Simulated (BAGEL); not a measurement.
# C3H9Ga (trimethylgallium (TMGa)) at RI-MP2/def2-SVP (density fitting with cc-pvqz-jkfit)

What is the energy change on altering one bond length of C3H9Ga (trimethylgallium (TMGa)) at RI-MP2/def2-SVP (density fitting with cc-pvqz-jkfit)? 

Program for the calculation: BAGEL 1.2.2.

4 further runs of the same task are left out: 3 that didn't finish, 1 set aside as unsound or not needed.

## Step 1: Starting point

C3H9Ga: 13 atoms, total charge 0, spin state singlet. SMILES: `C[Ga](C)C`. The coordinates come from a PBE0-D4/def2-TZVP relaxation.

Bond lengths: C1–Ga2 1.976 Å, Ga2–C3 1.976 Å, Ga2–C4 1.976 Å, C1–H5 1.092 Å, C1–H6 1.096 Å, C1–H7 1.092 Å, C3–H8 1.092 Å, C3–H9 1.092 Å, C3–H10 1.096 Å, C4–H11 1.092 Å, C4–H12 1.096 Å, C4–H13 1.092 Å. Some angles: C1–Ga2–C3 119.7°, C1–Ga2–C4 120.1°, C3–Ga2–C4 120.1°, Ga2–C1–H5 111.9°, Ga2–C1–H6 109.2°, Ga2–C1–H7 112.2°, Ga2–C3–H8 111.9°, Ga2–C3–H9 112.2°, Ga2–C3–H10 109.2°, Ga2–C4–H11 112.0°.

## Step 2: The energy at RI-MP2/def2-SVP (density fitting with cc-pvqz-jkfit)

job.json

```json
{ "bagel" : [

{
  "title" : "molecule",
  "basis" : "svp",
  "df_basis" : "cc-pvqz-jkfit",
  "angstrom" : true,
  "geometry" : [
    { "atom" : "C", "xyz" : [      -0.386610,       1.662740,      -0.990030 ] },
    { "atom" : "Ga", "xyz" : [       0.030950,      -0.015220,      -0.033330 ] },
    { "atom" : "C", "xyz" : [       1.404300,      -0.017040,       1.387570 ] },
    { "atom" : "C", "xyz" : [      -0.984810,      -1.662120,      -0.433110 ] },
    { "atom" : "H", "xyz" : [       0.495980,       2.295540,      -1.105570 ] },
    { "atom" : "H", "xyz" : [      -1.118900,       2.235600,      -0.410630 ] },
    { "atom" : "H", "xyz" : [      -0.822360,       1.479540,      -1.974110 ] },
    { "atom" : "H", "xyz" : [       2.207150,       0.693340,       1.179140 ] },
    { "atom" : "H", "xyz" : [       1.838150,      -1.007150,       1.540450 ] },
    { "atom" : "H", "xyz" : [       0.944020,       0.286540,       2.334210 ] },
    { "atom" : "H", "xyz" : [      -1.317660,      -1.695390,      -1.472580 ] },
    { "atom" : "H", "xyz" : [      -1.882270,      -1.692900,       0.194460 ] },
    { "atom" : "H", "xyz" : [      -0.407960,      -2.563490,      -0.216480 ] }
  ]
},

{
  "title" : "hf"
},

{
  "title" : "mp2",
  "ncore" : 12
}

]}
```

Command:

```sh
BAGEL_NUM_THREADS=1 BAGEL job.json > job.out
```

Standard output:

```text
* using 1 threads per process

  ===============================================================
  ===============================================================

  *** Geometry ***

  { "atom" : "C", "xyz" : [     -0.730587,      3.142123,     -1.870886 ] },
  { "atom" : "Ga", "xyz" : [      0.058487,     -0.028762,     -0.062985 ] },
  { "atom" : "C", "xyz" : [      2.653742,     -0.032201,      2.622127 ] },
  { "atom" : "C", "xyz" : [     -1.861021,     -3.140952,     -0.818459 ] },
  { "atom" : "H", "xyz" : [      0.937266,      4.337942,     -2.089225 ] },
  { "atom" : "H", "xyz" : [     -2.114415,      4.224672,     -0.775978 ] },
  { "atom" : "H", "xyz" : [     -1.554035,      2.795925,     -3.730527 ] },
  { "atom" : "H", "xyz" : [      4.170909,      1.310223,      2.228252 ] },
  { "atom" : "H", "xyz" : [      3.473600,     -1.903238,      2.911029 ] },
  { "atom" : "H", "xyz" : [      1.783939,      0.541482,      4.411018 ] },
  { "atom" : "H", "xyz" : [     -2.490017,     -3.203823,     -2.782773 ] },
  { "atom" : "H", "xyz" : [     -3.556975,     -3.199117,      0.367476 ] },
  { "atom" : "H", "xyz" : [     -0.770933,     -4.844294,     -0.409088 ] },

  Number of auxiliary basis functions:      995

  Since a DF basis is specified, we compute 2- and 3-index integrals:
    o Being stored without compression. Storage requirement is 0.113 GB

  Number of basis functions:      119
  Number of electrons      :       58

    * METHOD: MOLECULE                             0.73

  *** RHF ***

  === Nuclear Repulsion ===
   270.3590132112

      * DIIS with orbital gradients will be used.

  === RHF iteration (svp) ===
      0      -2041.55498807          0.01411773           0.21
      1      -2041.72605825          0.00613312           0.21
      2      -2041.75773037          0.00110222           0.20
      3      -2041.75922447          0.00045815           0.20
      4      -2041.75938638          0.00004928           0.20
      5      -2041.75939144          0.00001089           0.20
      6      -2041.75939162          0.00000220           0.20
      7      -2041.75939163          0.00000041           0.21
      8      -2041.75939163          0.00000016           0.20
      9      -2041.75939163          0.00000003           0.20
     10      -2041.75939163          0.00000002           0.20
     11      -2041.75939163          0.00000000           0.20
    * SCF iteration converged.

    * Permanent dipole moment:
           (    0.009472,    -0.004419,    -0.010113) a.u.

    * METHOD: HF                                   2.83

  *** RHF ***

  === Nuclear Repulsion ===
   270.3590132112

      * DIIS with orbital gradients will be used.

  === RHF iteration (svp) ===
      0      -2041.75939163          0.00000000           0.20
    * SCF iteration converged.

    * Permanent dipole moment:
           (    0.009472,    -0.004419,    -0.010113) a.u.

  === DF-MP2 calculation ===

    * freezing 12 orbitals
    * 3-index integral transformation done
    * assembly done

      MP2 correlation energy:   -0.6593897807      0.14

      MP2 total energy:       -2042.4187814106

    * METHOD: MP2                                  0.57

  ===============================================================
```

Run time: 4.5 s. Hardware: 1 thread of AMD EPYC 9R45 (Zen 5), shared host; peak memory 0.35 GiB.

## Step 3: The distorted shape, same level

input.json

```json
{ "bagel": [

{
  "title": "molecule",
  "basis": "svp",
  "df_basis": "cc-pvqz-jkfit",
  "angstrom": true,
  "geometry": [
    { "atom": "C", "xyz": [      -0.251975,       1.667358,      -1.084177 ] },
    { "atom": "Ga", "xyz": [       0.165585,      -0.010602,      -0.127477 ] },
    { "atom": "C", "xyz": [       1.538935,      -0.012422,       1.293423 ] },
    { "atom": "C", "xyz": [      -0.850175,      -1.657502,      -0.527257 ] },
    { "atom": "H", "xyz": [       0.630615,       2.300158,      -1.199717 ] },
    { "atom": "H", "xyz": [      -0.984265,       2.240218,      -0.504777 ] },
    { "atom": "H", "xyz": [      -0.687725,       1.484158,      -2.068257 ] },
    { "atom": "H", "xyz": [       2.341785,       0.697958,       1.084993 ] },
    { "atom": "H", "xyz": [       1.972785,      -1.002532,       1.446303 ] },
    { "atom": "H", "xyz": [       1.078655,       0.291158,       2.240063 ] },
    { "atom": "H", "xyz": [      -1.183025,      -1.690772,      -1.566727 ] },
    { "atom": "H", "xyz": [      -1.882270,      -1.692900,       0.194460 ] },
    { "atom": "H", "xyz": [      -0.273325,      -2.558872,      -0.310627 ] }
  ]
},

{ "title": "hf" },

{ "title": "mp2", "ncore": 12 }

]}
```

Command:

```sh
BAGEL_NUM_THREADS=1 BAGEL input.json > input.out
```

Standard output:

```text
* using 1 threads per process

  ===============================================================
  ===============================================================

  *** Geometry ***

  { "atom" : "C", "xyz" : [     -0.476164,      3.150850,     -2.048798 ] },
  { "atom" : "Ga", "xyz" : [      0.312910,     -0.020035,     -0.240897 ] },
  { "atom" : "C", "xyz" : [      2.908166,     -0.023474,      2.444215 ] },
  { "atom" : "C", "xyz" : [     -1.606598,     -3.132225,     -0.996371 ] },
  { "atom" : "H", "xyz" : [      1.191690,      4.346669,     -2.267137 ] },
  { "atom" : "H", "xyz" : [     -1.859991,      4.233398,     -0.953890 ] },
  { "atom" : "H", "xyz" : [     -1.299612,      2.804652,     -3.908439 ] },
  { "atom" : "H", "xyz" : [      4.425332,      1.318949,      2.050340 ] },
  { "atom" : "H", "xyz" : [      3.728023,     -1.894511,      2.733117 ] },
  { "atom" : "H", "xyz" : [      2.038363,      0.550209,      4.233106 ] },
  { "atom" : "H", "xyz" : [     -2.235593,     -3.195096,     -2.960685 ] },
  { "atom" : "H", "xyz" : [     -3.556975,     -3.199117,      0.367476 ] },
  { "atom" : "H", "xyz" : [     -0.516509,     -4.835567,     -0.587000 ] },

  Number of auxiliary basis functions:      995

  Since a DF basis is specified, we compute 2- and 3-index integrals:
    o Being stored without compression. Storage requirement is 0.113 GB

  Number of basis functions:      119
  Number of electrons      :       58

    * METHOD: MOLECULE                             0.74

  *** RHF ***

  === Nuclear Repulsion ===
   269.6114083964

      * DIIS with orbital gradients will be used.

  === RHF iteration (svp) ===
      0      -2041.54539002          0.01385693           0.21
      1      -2041.71313602          0.00610018           0.20
      2      -2041.74485441          0.00109827           0.20
      3      -2041.74639601          0.00044164           0.20
      4      -2041.74654817          0.00005148           0.20
      5      -2041.74655382          0.00001246           0.20
      6      -2041.74655407          0.00000331           0.20
      7      -2041.74655409          0.00000117           0.20
      8      -2041.74655409          0.00000035           0.20
      9      -2041.74655409          0.00000012           0.20
     10      -2041.74655409          0.00000005           0.20
     11      -2041.74655409          0.00000002           0.20
     12      -2041.74655409          0.00000000           0.20
    * SCF iteration converged.

    * Permanent dipole moment:
           (   -0.044905,    -0.013506,     0.022820) a.u.

    * METHOD: HF                                   3.00

  *** RHF ***

  === Nuclear Repulsion ===
   269.6114083964

      * DIIS with orbital gradients will be used.

  === RHF iteration (svp) ===
      0      -2041.74655409          0.00000000           0.20
    * SCF iteration converged.

    * Permanent dipole moment:
           (   -0.044905,    -0.013506,     0.022820) a.u.

  === DF-MP2 calculation ===

    * freezing 12 orbitals
    * 3-index integral transformation done
    * assembly done

      MP2 correlation energy:   -0.6606753233      0.14

      MP2 total energy:       -2042.4072294181

    * METHOD: MP2                                  0.57

  ===============================================================
```

It took 4.5 s on 1 thread of AMD EPYC 9R45 (Zen 5), shared host; peak memory 0.35 GiB.

## Step 4: Results

Level: RI-MP2/def2-SVP (density fitting with cc-pvqz-jkfit), 12 core orbitals frozen.

| quantity | value |
| --- | --- |
| first shape: total energy | -2042.41878 Eh |
| first shape: correlation energy (12 core orbitals frozen) | -659.4 mEh |
| distorted shape: total energy | -2042.40723 Eh |
| distorted shape: correlation energy (12 core orbitals frozen) | -660.7 mEh |
| energy change with the C4–H12 bond stretched from 1.096 to 1.260 Å | 0.314 eV |

**Reading.** With the C4–H12 bond stretched from 1.096 to 1.260 Å the energy rises by 0.31 eV (30.3 kJ/mol). The first shape isn't relaxed at this level, so the change isn't measured from a minimum.
